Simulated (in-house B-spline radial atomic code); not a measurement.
**Ds²⁷⁺: excited configurations**

Wanted: excitation energies of Ds²⁷⁺ as differences of total energies (ΔSCF).

Program: in-house B-spline radial atomic code version 1. Level of theory: Dirac-Hartree-Fock, average of configuration, Fermi nucleus, basis-set limit. These are calculated values, not measurements, unless marked.

## 1. The atom as given

- element: darmstadtium (Z = 110)
- charge: +27
- electrons: 83
- configuration: [Xe] 4f14 5d10 5f3 6s2
- Hamiltonian: Dirac-Coulomb
- nucleus: Fermi, rms radius 6.052 fm

Outer shells as boxes (Hund's rule):

[Xe] 4f14 5d10 5f3 6s2
```
[Xe] core
4f [↑↓][↑↓][↑↓][↑↓][↑↓][↑↓][↑↓]
5d [↑↓][↑↓][↑↓][↑↓][↑↓]
5f [↑ ][↑ ][↑ ][  ][  ][  ][  ]
6s [↑↓]
```

The boxes draw the filling by Hund's rule, which heavy ions in jj coupling don't follow; these runs average over all states of the configuration.

The configuration is taken from the isoelectronic series, and need not be the lowest at this charge.

The run's settings:

```ini
Z = 110
electrons = 83.0
configuration = [Xe] 4f14 5d10 5f3 6s2
hamiltonian = dirac
method = hf
spin_polarised = False
nucleus = fermi
rms_radius = 6.0522139476378785
mass_number = 282
atomic_mass = 282.166174
speed_of_light = 137.035999084
```

The reference is known from an earlier run: -44751.073153 hartree in all. Up to eight levels, counted from the top:

```tsv
orbital	occupation	energy (eV)	<r> (bohr)
5s1/2	2	-1431.37	0.4633
5p1/2	2	-1319.33	0.4708
5p3/2	4	-1115.22	0.5410
5d3/2	4	-944.98	0.5612
5d5/2	6	-913.19	0.5809
5f5/2	1.28571	-717.35	0.6187
6s1/2	2	-711.35	0.8268
5f7/2	1.71429	-709.89	0.6277
```

## 2. [Xe] 4f13 5d10 5f3 6s2 6f1

The settings differ from step 1 so:

```diff
@@ -2,3 +2,3 @@
 electrons = 83.0
-configuration = [Xe] 4f14 5d10 5f3 6s2
+configuration = [Xe] 4f13 5d10 5f3 6s2 6f1
 hamiltonian = dirac
```

The program writes no log. Results of the run, from its result record (rounded, main fields):

```text
status: converged
scf [iteration, energy, orbital gradient]:
  - [1, -44619.263366, 4.05]
  - [2, -44696.7168341, 1.12]
  - [3, -44704.9889317, 0.352]
  - [4, -44705.8235215, 0.113]
  - [5, -44705.9083108, 0.0427]
  - [6, -44705.920656, 0.00288]
  - [7, -44705.9206789, 7.14e-05]
  - [8, -44705.9206789, 2.21e-06]
  - [9, -44705.9206789, 1.15e-07]
energy [hartree]: {"total": -44705.9206789, "kinetic": 62603.8876662, "nuclear": -120335.901529, "coulomb": 13640.6038415, "exact_exchange": -614.510658089}
breit [hartree]: {"gaunt": 82.43571, "retardation": -8.386993, "frequency_dependence": -2.35504}
qed [hartree]: {"self_energy": 78.6881, "uehling": -27.09541, "wichmann_kroll": 1.694578}
recoil [hartree]: 0.04329554
total_with_corrections [hartree]: -44580.896443
orbitals [hartree, bohr; first row names the columns]:
  - ["name", "occ", "eps", "<r>"]
  - ["1s1/2", 2.0, -6762.4825, 0.010168]
  - ["2s1/2", 2.0, -1393.1433, 0.04171]
  - ["2p1/2", 2.0, -1354.2567, 0.03259]
  - ["2p3/2", 4.0, -994.52524, 0.045585]
  - ["3s1/2", 2.0, -396.35364, 0.11018]
  - ["3p1/2", 2.0, -377.93155, 0.10214]
  - ["3p3/2", 4.0, -290.61327, 0.12515]
  - ["3d3/2", 4.0, -262.382, 0.10691]
  - ["3d5/2", 6.0, -247.20519, 0.11323]
  - ["4s1/2", 2.0, -133.7415, 0.23568]
  - ["4p1/2", 2.0, -124.82737, 0.23145]
  - ["4p3/2", 4.0, -99.58363, 0.2721]
  - ["4d3/2", 4.0, -85.807809, 0.26336]
  - ["4d5/2", 6.0, -81.601861, 0.27432]
  - ["5s1/2", 2.0, -53.59054, 0.46014]
  - ["5p1/2", 2.0, -49.456009, 0.46715]
  - ["5p3/2", 4.0, -41.798603, 0.53617]
  - ["4f5/2", 5.5714, -63.709778, 0.25328]
  - ["4f7/2", 7.4286, -62.487024, 0.25832]
  - ["5d3/2", 4.0, -35.505477, 0.55486]
  - ["5d5/2", 6.0, -34.303238, 0.57417]
  - ["5f5/2", 1.2857, -27.057527, 0.60648]
  - ["5f7/2", 1.7143, -26.770301, 0.61516]
  - ["6s1/2", 2.0, -26.562793, 0.81847]
  - ["6f5/2", 0.42857, -15.853489, 1.1431]
  - ["6f7/2", 0.57143, -15.735216, 1.1531]
sum_r [bohr^k]: {"-1": 1094.703, "1": 24.71942, "2": 12.78295}
energy_minus_base [hartree]: 45.1524743
energy_minus_base_with_corrections [hartree]: 45.1472574
```

Wall time 1.6 s (1 thread, shared host).

energy_minus_base is the energy less that of the reference run.

## 3. Run with [Xe] 4f14 5d10 5f2 6s2 10p1

The settings differ from step 2 so:

```diff
@@ -2,3 +2,3 @@
 electrons = 83.0
-configuration = [Xe] 4f13 5d10 5f3 6s2 6f1
+configuration = [Xe] 4f14 5d10 5f2 6s2 10p1
 hamiltonian = dirac
```

Results of the run:

```text
status: converged
scf [iteration, energy, orbital gradient]:
  - [1, -44650.5706772, 3.93]
  - [2, -44722.4157426, 1.12]
  - [3, -44729.8723601, 0.344]
  - [4, -44730.6147655, 0.111]
  - [5, -44730.6887607, 0.0433]
  - [6, -44730.6999315, 0.00314]
  - [7, -44730.6999611, 8.3e-05]
  - [8, -44730.6999611, 2.02e-06]
  - [9, -44730.6999611, 8.63e-08]
energy [hartree]: {"total": -44730.6999611, "kinetic": 62624.3329574, "nuclear": -120409.513133, "coulomb": 13673.4470157, "exact_exchange": -618.966801605}
breit [hartree]: {"gaunt": 82.45543, "retardation": -8.386758, "frequency_dependence": -2.35391}
qed [hartree]: {"self_energy": 78.67754, "uehling": -27.09265, "wichmann_kroll": 1.694408}
recoil [hartree]: 0.04327651
total_with_corrections [hartree]: -44605.6626198
orbitals [hartree, bohr; first row names the columns]:
  - ["name", "occ", "eps", "<r>"]
  - ["1s1/2", 2.0, -6761.7854, 0.010168]
  - ["2s1/2", 2.0, -1392.3888, 0.041709]
  - ["2p1/2", 2.0, -1353.5175, 0.032589]
  - ["2p3/2", 4.0, -993.76333, 0.045584]
  - ["3s1/2", 2.0, -395.55016, 0.11019]
  - ["3p1/2", 2.0, -377.13189, 0.10215]
  - ["3p3/2", 4.0, -289.83252, 0.12518]
  - ["3d3/2", 4.0, -261.59777, 0.10694]
  - ["3d5/2", 6.0, -246.42257, 0.11327]
  - ["4s1/2", 2.0, -133.25668, 0.23612]
  - ["4p1/2", 2.0, -124.3416, 0.23193]
  - ["4p3/2", 4.0, -99.239874, 0.27287]
  - ["4d3/2", 4.0, -85.461374, 0.26429]
  - ["4d5/2", 6.0, -81.289538, 0.27534]
  - ["5s1/2", 2.0, -53.705958, 0.46221]
  - ["5p1/2", 2.0, -49.576482, 0.46948]
  - ["5p3/2", 4.0, -42.017252, 0.53886]
  - ["4f5/2", 6.0, -63.232673, 0.25484]
  - ["4f7/2", 8.0, -62.023419, 0.25997]
  - ["5d3/2", 4.0, -35.726017, 0.55826]
  - ["5d5/2", 6.0, -34.542664, 0.57762]
  - ["5f5/2", 0.85714, -27.347584, 0.61285]
  - ["5f7/2", 1.1429, -27.067019, 0.62153]
  - ["6s1/2", 2.0, -26.942369, 0.8197]
  - ["10p1/2", 0.33333, -5.9975813, 3.4826]
  - ["10p3/2", 0.66667, -5.6816146, 3.6774]
sum_r [bohr^k]: {"-1": 1095.372, "1": 26.93468, "2": 25.5896}
energy_minus_base [hartree]: 20.3731921
energy_minus_base_with_corrections [hartree]: 20.3810806
```

Wall time 2.4 s (1 thread, shared host).

## 4. Run with [Xe] 4f14 5d9 5f3 6s2 8g1

The settings differ from step 3 so:

```diff
@@ -2,3 +2,3 @@
 electrons = 83.0
-configuration = [Xe] 4f14 5d10 5f2 6s2 10p1
+configuration = [Xe] 4f14 5d9 5f3 6s2 8g1
 hamiltonian = dirac
```

Results of the run:

```text
status: converged
scf [iteration, energy, orbital gradient]:
  - [1, -44643.3350451, 3.94]
  - [2, -44715.3850139, 1.29]
  - [3, -44723.1152709, 0.374]
  - [4, -44723.8741867, 0.117]
  - [5, -44723.9485336, 0.047]
  - [6, -44723.9600311, 0.00293]
  - [7, -44723.9600537, 5.87e-05]
  - [8, -44723.9600537, 2.25e-06]
  - [9, -44723.9600537, 9.87e-08]
energy [hartree]: {"total": -44723.9600537, "kinetic": 62615.8691422, "nuclear": -120397.519501, "coulomb": 13674.9004108, "exact_exchange": -617.210105371}
breit [hartree]: {"gaunt": 82.42022, "retardation": -8.381571, "frequency_dependence": -2.353358}
qed [hartree]: {"self_energy": 78.67627, "uehling": -27.09304, "wichmann_kroll": 1.694429}
recoil [hartree]: 0.0432706
total_with_corrections [hartree]: -44598.9538336
orbitals [hartree, bohr; first row names the columns]:
  - ["name", "occ", "eps", "<r>"]
  - ["1s1/2", 2.0, -6761.8966, 0.010168]
  - ["2s1/2", 2.0, -1392.4614, 0.041708]
  - ["2p1/2", 2.0, -1353.6022, 0.032588]
  - ["2p3/2", 4.0, -993.8265, 0.045582]
  - ["3s1/2", 2.0, -395.52686, 0.11019]
  - ["3p1/2", 2.0, -377.1168, 0.10215]
  - ["3p3/2", 4.0, -289.80263, 0.12517]
  - ["3d3/2", 4.0, -261.58074, 0.10693]
  - ["3d5/2", 6.0, -246.40001, 0.11326]
  - ["4s1/2", 2.0, -133.20114, 0.23612]
  - ["4p1/2", 2.0, -124.28492, 0.23194]
  - ["4p3/2", 4.0, -99.185612, 0.27286]
  - ["4d3/2", 4.0, -85.401477, 0.2646]
  - ["4d5/2", 6.0, -81.229399, 0.27569]
  - ["5s1/2", 2.0, -53.609808, 0.462]
  - ["5p1/2", 2.0, -49.466071, 0.46923]
  - ["5p3/2", 4.0, -41.897103, 0.53872]
  - ["4f5/2", 6.0, -63.184909, 0.25479]
  - ["4f7/2", 8.0, -61.975561, 0.25993]
  - ["5d3/2", 3.6, -35.674714, 0.55774]
  - ["5d5/2", 5.4, -34.492223, 0.57701]
  - ["5f5/2", 1.2857, -27.237972, 0.61273]
  - ["5f7/2", 1.7143, -26.956667, 0.62139]
  - ["6s1/2", 2.0, -26.84875, 0.81975]
  - ["8g7/2", 0.44444, -6.8600815, 2.692]
  - ["8g9/2", 0.55556, -6.8515975, 2.6957]
sum_r [bohr^k]: {"-1": 1095.263, "1": 26.05986, "2": 19.37689}
energy_minus_base [hartree]: 27.1130995
energy_minus_base_with_corrections [hartree]: 27.0898668
```

Wall time 1.7 s (1 thread, shared host).

## 5. [Xe] 4f14 5d9 5f3 6s2 9d1

The settings differ from step 4 so:

```diff
@@ -2,3 +2,3 @@
 electrons = 83.0
-configuration = [Xe] 4f14 5d9 5f3 6s2 8g1
+configuration = [Xe] 4f14 5d9 5f3 6s2 9d1
 hamiltonian = dirac
```

Results of the run:

```text
status: converged
scf [iteration, energy, orbital gradient]:
  - [1, -44643.4642413, 3.95]
  - [2, -44715.1535346, 1.3]
  - [3, -44723.024673, 0.374]
  - [4, -44723.7923986, 0.118]
  - [5, -44723.8666885, 0.047]
  - [6, -44723.8783817, 0.00298]
  - [7, -44723.8784054, 5.89e-05]
  - [8, -44723.8784054, 1.92e-06]
  - [9, -44723.8784054, 1.57e-07]
energy [hartree]: {"total": -44723.8784054, "kinetic": 62615.9701146, "nuclear": -120392.392198, "coulomb": 13669.7497707, "exact_exchange": -617.206092532}
breit [hartree]: {"gaunt": 82.42385, "retardation": -8.38212, "frequency_dependence": -2.353387}
qed [hartree]: {"self_energy": 78.67645, "uehling": -27.09304, "wichmann_kroll": 1.694429}
recoil [hartree]: 0.04327124
total_with_corrections [hartree]: -44598.8689562
orbitals [hartree, bohr; first row names the columns]:
  - ["name", "occ", "eps", "<r>"]
  - ["1s1/2", 2.0, -6761.9432, 0.010168]
  - ["2s1/2", 2.0, -1392.511, 0.041708]
  - ["2p1/2", 2.0, -1353.6509, 0.032588]
  - ["2p3/2", 4.0, -993.87686, 0.045582]
  - ["3s1/2", 2.0, -395.58685, 0.11019]
  - ["3p1/2", 2.0, -377.17569, 0.10215]
  - ["3p3/2", 4.0, -289.8645, 0.12517]
  - ["3d3/2", 4.0, -261.64033, 0.10694]
  - ["3d5/2", 6.0, -246.46046, 0.11327]
  - ["4s1/2", 2.0, -133.27132, 0.23612]
  - ["4p1/2", 2.0, -124.35479, 0.23194]
  - ["4p3/2", 4.0, -99.255793, 0.27286]
  - ["4d3/2", 4.0, -85.471334, 0.2646]
  - ["4d5/2", 6.0, -81.299316, 0.27569]
  - ["5s1/2", 2.0, -53.675695, 0.46194]
  - ["5p1/2", 2.0, -49.531605, 0.46917]
  - ["5p3/2", 4.0, -41.959466, 0.53863]
  - ["4f5/2", 6.0, -63.2536, 0.25479]
  - ["4f7/2", 8.0, -62.044367, 0.25992]
  - ["5d3/2", 3.6, -35.736371, 0.55761]
  - ["5d5/2", 5.4, -34.5532, 0.57686]
  - ["5f5/2", 1.2857, -27.29712, 0.6125]
  - ["5f7/2", 1.7143, -27.015533, 0.62115]
  - ["6s1/2", 2.0, -26.902038, 0.81945]
  - ["9d3/2", 0.4, -6.826221, 2.9913]
  - ["9d5/2", 0.6, -6.738251, 3.0313]
sum_r [bohr^k]: {"-1": 1095.216, "1": 26.37789, "2": 21.26471}
energy_minus_base [hartree]: 27.1947479
energy_minus_base_with_corrections [hartree]: 27.1747443
```

Run time: 1.3 s. Hardware: 1 thread, shared host.

## 6. Run with [Xe] 4f13 5d10 5f3 6s2 10p1

The settings differ from step 5 so:

```diff
@@ -2,3 +2,3 @@
 electrons = 83.0
-configuration = [Xe] 4f14 5d9 5f3 6s2 9d1
+configuration = [Xe] 4f13 5d10 5f3 6s2 10p1
 hamiltonian = dirac
```

Results of the run:

```text
status: converged
scf [iteration, energy, orbital gradient]:
  - [1, -44608.6003166, 4.06]
  - [2, -44686.6726016, 1.15]
  - [3, -44694.996661, 0.36]
  - [4, -44695.8396886, 0.115]
  - [5, -44695.9247406, 0.0427]
  - [6, -44695.9373822, 0.00287]
  - [7, -44695.9374042, 8.36e-05]
  - [8, -44695.9374042, 2.11e-06]
  - [9, -44695.9374042, 1.04e-07]
energy [hartree]: {"total": -44695.9374042, "kinetic": 62595.0008801, "nuclear": -120265.108274, "coulomb": 13588.467115, "exact_exchange": -614.297125439}
breit [hartree]: {"gaunt": 82.43847, "retardation": -8.387126, "frequency_dependence": -2.355439}
qed [hartree]: {"self_energy": 78.69077, "uehling": -27.09609, "wichmann_kroll": 1.694621}
recoil [hartree]: 0.04328692
total_with_corrections [hartree]: -44570.9089172
orbitals [hartree, bohr; first row names the columns]:
  - ["name", "occ", "eps", "<r>"]
  - ["1s1/2", 2.0, -6763.1337, 0.010168]
  - ["2s1/2", 2.0, -1393.809, 0.04171]
  - ["2p1/2", 2.0, -1354.9191, 0.03259]
  - ["2p3/2", 4.0, -995.19251, 0.045586]
  - ["3s1/2", 2.0, -397.02681, 0.11018]
  - ["3p1/2", 2.0, -378.60448, 0.10214]
  - ["3p3/2", 4.0, -291.28359, 0.12515]
  - ["3d3/2", 4.0, -263.05316, 0.10691]
  - ["3d5/2", 6.0, -247.87612, 0.11323]
  - ["4s1/2", 2.0, -134.39117, 0.23566]
  - ["4p1/2", 2.0, -125.47748, 0.23142]
  - ["4p3/2", 4.0, -100.22509, 0.27205]
  - ["4d3/2", 4.0, -86.450261, 0.2633]
  - ["4d5/2", 6.0, -82.242167, 0.27424]
  - ["5s1/2", 2.0, -54.193442, 0.45987]
  - ["5p1/2", 2.0, -50.05645, 0.46684]
  - ["5p3/2", 4.0, -42.385012, 0.53568]
  - ["4f5/2", 5.5714, -64.353881, 0.25319]
  - ["4f7/2", 7.4286, -63.13009, 0.25824]
  - ["5d3/2", 4.0, -36.086132, 0.5542]
  - ["5d5/2", 6.0, -34.880259, 0.57341]
  - ["5f5/2", 1.2857, -27.623785, 0.60669]
  - ["5f7/2", 1.7143, -27.334774, 0.61536]
  - ["6s1/2", 2.0, -27.082689, 0.81595]
  - ["10p1/2", 0.33333, -6.0105861, 3.4753]
  - ["10p3/2", 0.66667, -5.6935635, 3.6699]
sum_r [bohr^k]: {"-1": 1094.059, "1": 27.1587, "2": 25.74484}
energy_minus_base [hartree]: 55.135749
energy_minus_base_with_corrections [hartree]: 55.1347833
```

It took 1.6 s on 1 thread, shared host.

Radial density 4πr²n(r) and radial functions P(r) = rR(r):

```tsv
r (bohr)	4πr²n	4f7/2	5f7/2	10p3/2
0.00154	99.03	0.0000	0.0000	0.0031
0.00248	143.6	0.0000	0.0000	0.0071
0.00399	183.4	0.0000	0.0000	0.0156
0.00642	195.6	0.0002	0.0001	0.0324
0.0103	174.1	0.0010	0.0006	0.0609
0.0166	169.5	0.0058	0.0034	0.0977
0.0267	215.3	0.0290	0.0169	0.1122
0.0429	202.5	0.1263	0.0729	0.0421
0.0690	199.0	0.4479	0.2540	-0.1123
0.111	203.6	1.1710	0.6308	-0.1066
0.178	155.2	1.9816	0.8858	0.1697
0.287	126.7	1.8401	0.1671	0.0048
0.462	63.23	0.7320	-1.2254	-0.2134
0.742	26.69	0.0882	-1.2308	0.3272
1.19	1.570	0.0019	-0.2819	-0.3872
1.92	0.1317	0.0000	-0.0079	0.4106
3.09	0.03358	0.0000	0.0000	-0.2187
4.97	0.1878	0.0000	0.0000	0.4682
7.99	6.946e-06	0.0000	0.0000	0.0032
12.8	2.271e-08	0.0000	0.0000	-0.0001
```

Clear maxima of the radial density (full grid of the record): 0.0064, 0.034, 0.087, 0.23, 2.4, 3.9 bohr.

X-ray form factor of the spherical density:

```tsv
sinθ/λ (1/Å)	f (electrons)
0	83.000
0.1	81.465
0.2	78.803
0.3	75.212
0.4	70.611
0.6	60.514
0.8	51.162
1	43.668
1.4	33.600
1.8	26.848
2.5	18.631
4	11.801
6	7.195
```

## 7. Energies above the reference

| net move | configuration | energy above the reference (eV) | with Breit, QED, recoil (eV) | largest <r> (bohr) |
| --- | --- | --- | --- | --- |
| 5f → 10p | [Xe] 4f14 5d10 5f2 6s2 10p1 | 554.38 | 554.60 | 3.68 |
| 5d → 8g | [Xe] 4f14 5d9 5f3 6s2 8g1 | 737.79 | 737.15 | 2.70 |
| 5d → 9d | [Xe] 4f14 5d9 5f3 6s2 9d1 | 740.01 | 739.46 | 3.03 |
| 4f → 6f | [Xe] 4f13 5d10 5f3 6s2 6f1 | 1228.66 | 1228.52 | 1.15 |
| 4f → 10p | [Xe] 4f13 5d10 5f3 6s2 10p1 | 1500.32 | 1500.29 | 3.67 |

Quantum defects of the promoted electron, δ = n − ζ/√(−2ε) with ζ = 28 and ε its orbital energy in hartree:

| promotion | δ |
| --- | --- |
| 5f → 10p | 1.770 |
| 5d → 8g | 0.438 |
| 5d → 9d | 1.393 |
| 4f → 10p | 1.778 |

**Reading.** The energies run from 554.38 eV (5f → 10p) to 1500.32 eV (4f → 10p). Koopmans' estimate of the ionisation threshold is 709.89 eV; 4 configurations exceed it by over 2 % and could autoionise. Two partly filled shells share a symmetry and can mix in the average, which may lower the energy, for: 5d → 9d; 4f → 6f; 4f → 10p. These are averages over configurations, without correlation, not spectroscopic levels.
